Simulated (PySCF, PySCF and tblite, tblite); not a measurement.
# C₆H₁₃N: a scan of pyramidal angle, part 2 of 4

PySCF and tblite. Atoms count from 0. Earlier steps stand in the parts before.

### 9 Shieldings, coordinate held at 26.7: PBE0/pcSseg-1

The job: settings as JSON, then the geometry in Å.

```
{"job": {"kind": "nmr", "xc": "PBE0", "basis": "pcSseg-1", "every": 1, "pop": false}, "charge": 0, "multiplicity": 1}
C     -1.891099    -0.933586     1.003951
C     -1.335945    -0.212724    -0.226610
C     -2.281161     0.909456    -0.660540
C      0.022074     0.343385     0.082569
C      1.135074     0.026328    -0.556658
C      2.506032     0.534893    -0.197590
N      3.389907    -0.495931     0.302545
H     -1.994897    -0.239631     1.835786
H     -2.868004    -1.360393     0.787289
H     -1.222095    -1.736476     1.306348
H     -1.246780    -0.932993    -1.047180
H     -1.888262     1.416903    -1.538847
H     -3.262432     0.506183    -0.902307
H     -2.395953     1.640635     0.137059
H      0.053102     1.057696     0.896040
H      1.109061    -0.693801    -1.365949
H      2.428153     1.308201     0.570798
H      2.981442     0.971738    -1.081939
H      3.122427    -0.887400     1.191762
H      3.656265    -1.196136    -0.371500
```

The program printed:

```text
coarse grid: 15640 points
cycle   1  E = -290.6950299790  dE =  6.251e-01  |g| = 4.896e-01  |ddm| = 3.738e+00
cycle   2  E = -290.6892842241  dE =  5.746e-03  |g| = 5.326e-01  |ddm| = 9.172e-01
cycle   3  E = -290.7576473695  dE = -6.836e-02  |g| = 5.105e-02  |ddm| = 4.759e-01
cycle   4  E = -290.7580131286  dE = -3.658e-04  |g| = 2.980e-02  |ddm| = 6.546e-02
cycle   5  E = -290.7582114911  dE = -1.984e-04  |g| = 7.864e-03  |ddm| = 2.771e-02
cycle   6  E = -290.7582241328  dE = -1.264e-05  |g| = 3.056e-03  |ddm| = 8.336e-03
cycle   7  E = -290.7582263676  dE = -2.235e-06  |g| = 2.976e-04  |ddm| = 2.950e-03
final grid: 148080 points
cycle   8  E = -290.7989623093  dE = -4.493e-05  |g| = 9.485e-03  |ddm| = 3.271e-02
cycle   9  E = -290.7989573704  dE =  4.939e-06  |g| = 1.060e-02  |ddm| = 1.734e-02
cycle  10  E = -290.7989853096  dE = -2.794e-05  |g| = 8.618e-04  |ddm| = 9.082e-03
cycle  11  E = -290.7989854699  dE = -1.603e-07  |g| = 2.962e-04  |ddm| = 9.519e-04
cycle  12  E = -290.7989854895  dE = -1.958e-08  |g| = 9.772e-05  |ddm| = 2.766e-04
cycle  13  E = -290.7989854916  dE = -2.144e-09  |g| = 2.389e-05  |ddm| = 9.714e-05
cycle  14  E = -290.7989854917  dE = -1.345e-10  |g| = 4.765e-06  |ddm| = 2.859e-05
converged SCF energy = -290.7989854917

GIAO shielding tensors (ppm)
atom      isotropic    diamagn.    paramagn.     s11        s22        s33       span
  0 C      161.452     248.250     -86.798    145.873    153.247    185.238     39.365
  1 C      148.330     245.182     -96.852    139.672    144.295    161.023     21.351
  2 C      161.256     247.603     -86.348    144.919    153.425    185.423     40.504
  3 C       42.546     258.900    -216.353    -66.012     63.065    130.586    196.597
  4 C       46.610     257.033    -210.423    -63.342     68.307    134.864    198.206
  5 C      136.305     245.348    -109.042    113.020    141.837    154.059     41.039
  6 N      231.235     315.969     -84.734    193.822    244.073    255.810     61.988
  7 H       30.899      31.279      -0.380     27.959     29.029     35.708      7.749
  8 H       30.603      30.204       0.399     26.592     28.046     37.171     10.579
  9 H       30.602      31.326      -0.724     26.376     28.847     36.585     10.209
 10 H       29.663      33.922      -4.259     27.293     28.049     33.647      6.354
 11 H       30.618      30.517       0.101     26.369     28.710     36.776     10.407
 12 H       30.605      29.736       0.869     26.560     28.056     37.200     10.639
 13 H       30.901      30.767       0.134     27.817     29.101     35.786      7.969
 14 H       26.309      35.852      -9.543     22.705     25.817     30.404      7.699
 15 H       25.994      35.588      -9.595     22.318     25.654     30.009      7.692
 16 H       28.568      30.305      -1.737     23.568     29.472     32.662      9.094
 17 H       28.224      28.875      -0.651     23.256     28.262     33.155      9.899
 18 H       31.368      32.513      -1.145     24.842     29.269     39.992     15.149
 19 H       31.061      31.214      -0.154     24.571     28.151     40.460     15.890
```

Run time: 36 s. Hardware: 1 thread of Arm Neoverse N1, shared host; peak memory 0.86 GiB.

This run: HOMO -6.32 eV, LUMO 0.64 eV; dipole 1.08 D.

### 10 Shieldings, coordinate held at -36: PBE0/pcSseg-1

The job: settings as JSON, then the geometry in Å.

```
{"job": {"kind": "nmr", "xc": "PBE0", "basis": "pcSseg-1", "every": 1, "pop": false}, "charge": 0, "multiplicity": 1}
C     -1.940204    -0.894142     1.025647
C     -1.379424    -0.204881    -0.220646
C     -2.297320     0.939466    -0.655511
C     -0.001886     0.314667     0.065627
C      1.100727    -0.097771    -0.535163
C      2.476490     0.418180    -0.245447
N      3.375376    -0.703821     0.008200
H     -2.009995    -0.188134     1.850747
H     -2.933469    -1.290791     0.826927
H     -1.292350    -1.714059     1.327763
H     -1.321043    -0.937938    -1.031968
H     -1.900363     1.429734    -1.541786
H     -3.291904     0.561781    -0.883753
H     -2.384681     1.679553     0.137509
H      0.050000     1.086461     0.824475
H      1.064983    -0.874610    -1.286117
H      2.434912     1.144811     0.583433
H      2.858709     0.939188    -1.131088
H      3.061159    -1.211755     0.829430
H      4.312200    -0.363333     0.198593
```

The program printed:

```text
coarse grid: 15640 points
cycle   1  E = -290.6983148420  dE =  6.126e-01  |g| = 4.862e-01  |ddm| = 3.740e+00
cycle   2  E = -290.6912630800  dE =  7.052e-03  |g| = 5.333e-01  |ddm| = 8.901e-01
cycle   3  E = -290.7603152506  dE = -6.905e-02  |g| = 4.638e-02  |ddm| = 4.687e-01
cycle   4  E = -290.7606226881  dE = -3.074e-04  |g| = 2.522e-02  |ddm| = 5.498e-02
cycle   5  E = -290.7607591445  dE = -1.365e-04  |g| = 6.025e-03  |ddm| = 2.281e-02
cycle   6  E = -290.7607656752  dE = -6.531e-06  |g| = 3.008e-03  |ddm| = 6.418e-03
final grid: 148080 points
cycle   7  E = -290.8007430780  dE = -3.858e-05  |g| = 1.071e-02  |ddm| = 3.279e-02
cycle   8  E = -290.8007252184  dE =  1.786e-05  |g| = 1.390e-02  |ddm| = 1.961e-02
cycle   9  E = -290.8007704006  dE = -4.518e-05  |g| = 1.917e-03  |ddm| = 1.132e-02
cycle  10  E = -290.8007713308  dE = -9.301e-07  |g| = 2.468e-04  |ddm| = 1.793e-03
cycle  11  E = -290.8007713431  dE = -1.232e-08  |g| = 1.135e-04  |ddm| = 2.950e-04
cycle  12  E = -290.8007713460  dE = -2.848e-09  |g| = 2.075e-05  |ddm| = 1.071e-04
cycle  13  E = -290.8007713461  dE = -9.379e-11  |g| = 4.395e-06  |ddm| = 2.409e-05
converged SCF energy = -290.8007713461

GIAO shielding tensors (ppm)
atom      isotropic    diamagn.    paramagn.     s11        s22        s33       span
  0 C      160.904     247.948     -87.043    143.903    153.692    185.118     41.216
  1 C      148.612     244.925     -96.313    140.964    143.702    161.170     20.206
  2 C      161.751     247.458     -85.707    146.731    152.914    185.608     38.877
  3 C       40.170     258.689    -218.519    -73.515     62.101    131.925    205.440
  4 C       48.650     255.091    -206.441    -57.667     66.970    136.646    194.313
  5 C      134.989     247.450    -112.461    119.435    135.316    150.216     30.782
  6 N      229.077     312.057     -82.979    186.382    238.366    262.483     76.101
  7 H       30.891      31.072      -0.181     27.971     29.032     35.672      7.701
  8 H       30.586      29.954       0.633     26.586     28.013     37.160     10.575
  9 H       30.606      30.972      -0.366     26.383     28.873     36.562     10.179
 10 H       29.551      33.466      -3.915     27.099     28.018     33.536      6.437
 11 H       30.586      30.330       0.256     26.330     28.619     36.811     10.481
 12 H       30.595      29.535       1.061     26.563     28.035     37.189     10.627
 13 H       30.924      30.677       0.247     27.825     29.135     35.813      7.987
 14 H       26.103      35.610      -9.507     22.517     25.619     30.172      7.655
 15 H       25.694      34.177      -8.483     22.400     25.110     29.574      7.174
 16 H       28.179      31.993      -3.813     23.653     28.316     32.569      8.917
 17 H       28.144      29.448      -1.305     23.943     27.854     32.634      8.691
 18 H       31.511      31.381       0.130     25.002     30.337     39.195     14.192
 19 H       30.980      27.711       3.269     23.720     27.605     41.616     17.896
```

Wall time 37 s (1 thread of Arm Neoverse N1, shared host); peak memory 0.86 GiB.

In short: HOMO -6.73 eV, LUMO 0.56 eV; dipole 1.27 D.

### 11 Shieldings, coordinate held at -13.8: PBE0/pcSseg-1

The job: settings as JSON, then the geometry in Å.

```
{"job": {"kind": "nmr", "xc": "PBE0", "basis": "pcSseg-1", "every": 1, "pop": false}, "charge": 0, "multiplicity": 1}
C     -1.932318    -0.903781     1.017150
C     -1.378772    -0.206482    -0.227628
C     -2.301436     0.934978    -0.657510
C     -0.008288     0.327939     0.061648
C      1.105556    -0.081238    -0.520095
C      2.472406     0.453193    -0.211007
N      3.351380    -0.622064     0.157039
H     -1.997615    -0.201971     1.845890
H     -2.926181    -1.300500     0.822283
H     -1.281876    -1.724143     1.312290
H     -1.313905    -0.936550    -1.041142
H     -1.900209     1.434838    -1.536416
H     -3.293004     0.556304    -0.895392
H     -2.394618     1.666412     0.142713
H      0.029739     1.111482     0.808913
H      1.084459    -0.870807    -1.258941
H      2.387135     1.236843     0.567260
H      2.885226     0.923265    -1.110387
H      3.062009    -1.242752     0.886739
H      4.331231    -0.547139    -0.024433
```

The program printed:

```text
coarse grid: 15640 points
cycle   1  E = -290.6915853078  dE =  6.498e-01  |g| = 4.938e-01  |ddm| = 3.754e+00
cycle   2  E = -290.6827224667  dE =  8.863e-03  |g| = 5.490e-01  |ddm| = 8.910e-01
cycle   3  E = -290.7549320985  dE = -7.221e-02  |g| = 4.211e-02  |ddm| = 4.725e-01
cycle   4  E = -290.7551645054  dE = -2.324e-04  |g| = 2.589e-02  |ddm| = 5.750e-02
cycle   5  E = -290.7553107449  dE = -1.462e-04  |g| = 5.888e-03  |ddm| = 2.334e-02
cycle   6  E = -290.7553173590  dE = -6.614e-06  |g| = 2.720e-03  |ddm| = 6.340e-03
final grid: 148080 points
cycle   7  E = -290.7955577855  dE = -4.017e-05  |g| = 1.026e-02  |ddm| = 3.224e-02
cycle   8  E = -290.7955438223  dE =  1.396e-05  |g| = 1.294e-02  |ddm| = 1.858e-02
cycle   9  E = -290.7955828715  dE = -3.905e-05  |g| = 1.737e-03  |ddm| = 1.043e-02
cycle  10  E = -290.7955836287  dE = -7.571e-07  |g| = 2.529e-04  |ddm| = 1.654e-03
cycle  11  E = -290.7955836421  dE = -1.347e-08  |g| = 1.111e-04  |ddm| = 3.122e-04
cycle  12  E = -290.7955836449  dE = -2.748e-09  |g| = 2.077e-05  |ddm| = 1.066e-04
cycle  13  E = -290.7955836450  dE = -9.470e-11  |g| = 4.085e-06  |ddm| = 2.641e-05
converged SCF energy = -290.7955836450

GIAO shielding tensors (ppm)
atom      isotropic    diamagn.    paramagn.     s11        s22        s33       span
  0 C      160.869     247.899     -87.031    143.804    153.712    185.090     41.285
  1 C      148.938     244.885     -95.948    141.479    144.200    161.135     19.656
  2 C      161.731     247.541     -85.810    146.875    152.763    185.554     38.679
  3 C       40.807     258.759    -217.952    -72.711     63.003    132.129    204.840
  4 C       47.850     255.001    -207.151    -58.079     68.602    133.027    191.107
  5 C      136.515     245.537    -109.023    117.038    139.802    152.703     35.665
  6 N      247.859     315.417     -67.558    184.069    270.291    289.218    105.149
  7 H       30.894      31.046      -0.152     27.979     29.032     35.671      7.692
  8 H       30.600      29.958       0.642     26.592     28.022     37.188     10.596
  9 H       30.607      30.989      -0.383     26.376     28.906     36.539     10.163
 10 H       29.576      33.472      -3.897     27.117     28.032     33.579      6.463
 11 H       30.607      30.333       0.274     26.340     28.672     36.810     10.471
 12 H       30.613      29.551       1.062     26.578     28.026     37.235     10.657
 13 H       30.932      30.664       0.268     27.837     29.149     35.809      7.972
 14 H       26.143      35.482      -9.339     22.550     25.655     30.225      7.675
 15 H       25.781      34.292      -8.510     22.383     25.363     29.598      7.215
 16 H       27.876      30.617      -2.741     22.825     28.066     32.738      9.913
 17 H       28.100      29.440      -1.340     23.991     27.837     32.471      8.481
 18 H       31.696      31.868      -0.173     24.510     29.861     40.716     16.206
 19 H       31.111      28.984       2.127     23.499     26.906     42.927     19.428
```

Run time: 36 s. Hardware: 1 thread of Arm Neoverse N1, shared host; peak memory 0.86 GiB.

In short: HOMO -6.12 eV, LUMO 0.64 eV; dipole 0.48 D.

### 12 Shieldings, coordinate held at 13.9: PBE0/pcSseg-1

The job: settings as JSON, then the geometry in Å.

```
{"job": {"kind": "nmr", "xc": "PBE0", "basis": "pcSseg-1", "every": 1, "pop": false}, "charge": 0, "multiplicity": 1}
C     -1.917893    -0.931975     0.994995
C     -1.358829    -0.211668    -0.234215
C     -2.290997     0.927490    -0.650975
C      0.006681     0.329900     0.068278
C      1.121996    -0.016143    -0.551095
C      2.493012     0.505279    -0.197353
N      3.381270    -0.514764     0.289616
H     -2.014733    -0.239074     1.828406
H     -2.898844    -1.350020     0.778087
H     -1.254438    -1.739977     1.295148
H     -1.284895    -0.928272    -1.059165
H     -1.900832     1.435968    -1.529740
H     -3.281598     0.543414    -0.884831
H     -2.384447     1.653876     0.153923
H      0.040653     1.068799     0.859641
H      1.101959    -0.759634    -1.338429
H      2.401230     1.280032     0.570142
H      2.951570     0.954050    -1.085376
H      3.248931    -0.863647     1.217768
H      3.852997    -1.108742    -0.362226
```

The program printed:

```text
coarse grid: 15640 points
cycle   1  E = -290.6901059276  dE =  6.410e-01  |g| = 4.948e-01  |ddm| = 3.746e+00
cycle   2  E = -290.6828731025  dE =  7.233e-03  |g| = 5.441e-01  |ddm| = 9.147e-01
cycle   3  E = -290.7538952489  dE = -7.102e-02  |g| = 4.659e-02  |ddm| = 4.794e-01
cycle   4  E = -290.7541843941  dE = -2.891e-04  |g| = 2.861e-02  |ddm| = 6.321e-02
cycle   5  E = -290.7543660598  dE = -1.817e-04  |g| = 7.280e-03  |ddm| = 2.640e-02
cycle   6  E = -290.7543769562  dE = -1.090e-05  |g| = 2.800e-03  |ddm| = 7.787e-03
cycle   7  E = -290.7543788385  dE = -1.882e-06  |g| = 3.002e-04  |ddm| = 2.705e-03
final grid: 148080 points
cycle   8  E = -290.7950641269  dE = -4.447e-05  |g| = 9.402e-03  |ddm| = 3.245e-02
cycle   9  E = -290.7950591696  dE =  4.957e-06  |g| = 1.053e-02  |ddm| = 1.721e-02
cycle  10  E = -290.7950867151  dE = -2.755e-05  |g| = 8.617e-04  |ddm| = 9.012e-03
cycle  11  E = -290.7950868763  dE = -1.611e-07  |g| = 2.955e-04  |ddm| = 9.581e-04
cycle  12  E = -290.7950868957  dE = -1.947e-08  |g| = 9.894e-05  |ddm| = 2.791e-04
cycle  13  E = -290.7950868979  dE = -2.200e-09  |g| = 2.327e-05  |ddm| = 9.786e-05
cycle  14  E = -290.7950868981  dE = -1.264e-10  |g| = 4.473e-06  |ddm| = 2.850e-05
converged SCF energy = -290.7950868981

GIAO shielding tensors (ppm)
atom      isotropic    diamagn.    paramagn.     s11        s22        s33       span
  0 C      161.256     248.161     -86.905    145.206    153.352    185.210     40.004
  1 C      148.724     244.943     -96.220    140.504    144.459    161.209     20.705
  2 C      161.244     247.614     -86.370    145.408    152.854    185.470     40.062
  3 C       43.560     258.816    -215.256    -64.580     64.792    130.470    195.050
  4 C       46.104     256.372    -210.268    -63.105     67.164    134.253    197.358
  5 C      136.681     244.911    -108.229    111.731    142.957    155.356     43.625
  6 N      244.218     315.578     -71.360    193.571    262.902    276.181     82.610
  7 H       30.907      31.227      -0.320     27.984     29.058     35.678      7.694
  8 H       30.595      30.141       0.454     26.595     28.016     37.174     10.579
  9 H       30.582      31.227      -0.645     26.350     28.845     36.552     10.202
 10 H       29.656      33.752      -4.096     27.248     28.049     33.671      6.423
 11 H       30.631      30.475       0.156     26.402     28.685     36.806     10.404
 12 H       30.623      29.705       0.917     26.567     28.076     37.225     10.658
 13 H       30.924      30.770       0.154     27.858     29.140     35.773      7.915
 14 H       26.382      35.782      -9.400     22.782     25.832     30.533      7.751
 15 H       25.982      35.221      -9.238     22.329     25.600     30.019      7.690
 16 H       28.439      30.215      -1.776     23.056     29.622     32.639      9.583
 17 H       28.128      28.897      -0.769     22.960     28.507     32.917      9.957
 18 H       31.384      32.054      -0.669     24.242     28.949     40.962     16.720
 19 H       31.045      30.693       0.352     24.049     27.554     41.533     17.484
```

Run time: 36 s. Hardware: 1 thread of Arm Neoverse N1, shared host; peak memory 0.86 GiB.

In short: HOMO -6.11 eV, LUMO 0.74 eV; dipole 0.62 D.

### 13 Shieldings, coordinate held at 36.2: PBE0/pcSseg-1

The job: settings as JSON, then the geometry in Å.

```
{"job": {"kind": "nmr", "xc": "PBE0", "basis": "pcSseg-1", "every": 1, "pop": false}, "charge": 0, "multiplicity": 1}
C     -1.883766    -0.938920     1.004312
C     -1.323173    -0.220521    -0.224832
C     -2.263278     0.905169    -0.659413
C      0.031641     0.340259     0.086636
C      1.149154     0.017681    -0.542110
C      2.510022     0.551588    -0.194371
N      3.424818    -0.468422     0.308828
H     -1.989381    -0.242404     1.833501
H     -2.860889    -1.363147     0.784146
H     -1.218925    -1.742855     1.313319
H     -1.231412    -0.940866    -1.044830
H     -1.866876     1.413550    -1.535374
H     -3.245672     0.507117    -0.903248
H     -2.374804     1.634619     0.140009
H      0.055001     1.069206     0.887364
H      1.131073    -0.717309    -1.338945
H      2.426176     1.327083     0.571207
H      2.975204     0.992711    -1.082416
H      3.035040    -0.894624     1.144028
H      3.536958    -1.203566    -0.382780
```

The program printed:

```text
coarse grid: 15640 points
cycle   1  E = -290.6985389797  dE =  6.118e-01  |g| = 4.839e-01  |ddm| = 3.729e+00
cycle   2  E = -290.6937442206  dE =  4.795e-03  |g| = 5.226e-01  |ddm| = 9.106e-01
cycle   3  E = -290.7598817577  dE = -6.614e-02  |g| = 5.535e-02  |ddm| = 4.721e-01
cycle   4  E = -290.7603257628  dE = -4.440e-04  |g| = 3.155e-02  |ddm| = 6.812e-02
cycle   5  E = -290.7605511732  dE = -2.254e-04  |g| = 8.069e-03  |ddm| = 2.917e-02
cycle   6  E = -290.7605643749  dE = -1.320e-05  |g| = 3.205e-03  |ddm| = 8.594e-03
cycle   7  E = -290.7605668212  dE = -2.446e-06  |g| = 3.050e-04  |ddm| = 3.102e-03
final grid: 148080 points
cycle   8  E = -290.8010959676  dE = -4.514e-05  |g| = 9.525e-03  |ddm| = 3.254e-02
cycle   9  E = -290.8010911216  dE =  4.846e-06  |g| = 1.061e-02  |ddm| = 1.739e-02
cycle  10  E = -290.8011192359  dE = -2.811e-05  |g| = 8.764e-04  |ddm| = 9.143e-03
cycle  11  E = -290.8011194019  dE = -1.660e-07  |g| = 3.003e-04  |ddm| = 9.601e-04
cycle  12  E = -290.8011194222  dE = -2.029e-08  |g| = 9.446e-05  |ddm| = 2.766e-04
cycle  13  E = -290.8011194242  dE = -1.993e-09  |g| = 2.439e-05  |ddm| = 9.528e-05
cycle  14  E = -290.8011194243  dE = -1.390e-10  |g| = 5.005e-06  |ddm| = 2.833e-05
converged SCF energy = -290.8011194243

GIAO shielding tensors (ppm)
atom      isotropic    diamagn.    paramagn.     s11        s22        s33       span
  0 C      161.466     248.221     -86.755    145.675    153.437    185.285     39.610
  1 C      148.449     245.278     -96.829    140.030    144.257    161.061     21.031
  2 C      161.321     247.738     -86.417    145.253    153.261    185.449     40.196
  3 C       41.387     259.006    -217.619    -67.877     61.698    130.341    198.218
  4 C       47.252     257.577    -210.325    -62.039     69.183    134.612    196.651
  5 C      135.551     246.202    -110.651    113.626    139.808    153.220     39.594
  6 N      220.696     317.702     -97.006    193.805    227.127    241.157     47.352
  7 H       30.903      31.272      -0.370     27.949     29.041     35.719      7.770
  8 H       30.598      30.189       0.409     26.582     28.043     37.170     10.589
  9 H       30.621      31.301      -0.681     26.387     28.841     36.633     10.246
 10 H       29.674      33.956      -4.281     27.303     28.053     33.667      6.365
 11 H       30.621      30.583       0.038     26.366     28.704     36.792     10.426
 12 H       30.609      29.784       0.825     26.561     28.049     37.216     10.655
 13 H       30.912      30.843       0.069     27.827     29.120     35.788      7.961
 14 H       26.243      35.907      -9.663     22.603     25.764     30.362      7.759
 15 H       26.026      35.804      -9.778     22.423     25.696     29.960      7.537
 16 H       28.659      30.588      -1.928     23.974     29.392     32.611      8.637
 17 H       28.305      29.089      -0.784     23.576     28.129     33.210      9.634
 18 H       31.407      32.917      -1.510     25.375     29.693     39.152     13.776
 19 H       31.099      31.582      -0.483     25.101     28.633     39.564     14.464
```

It took 37 s on 1 thread of Arm Neoverse N1, shared host; peak memory 0.89 GiB.

This run: HOMO -6.59 eV, LUMO 0.53 eV; dipole 1.51 D.

(Continued in part 3 of 4.)
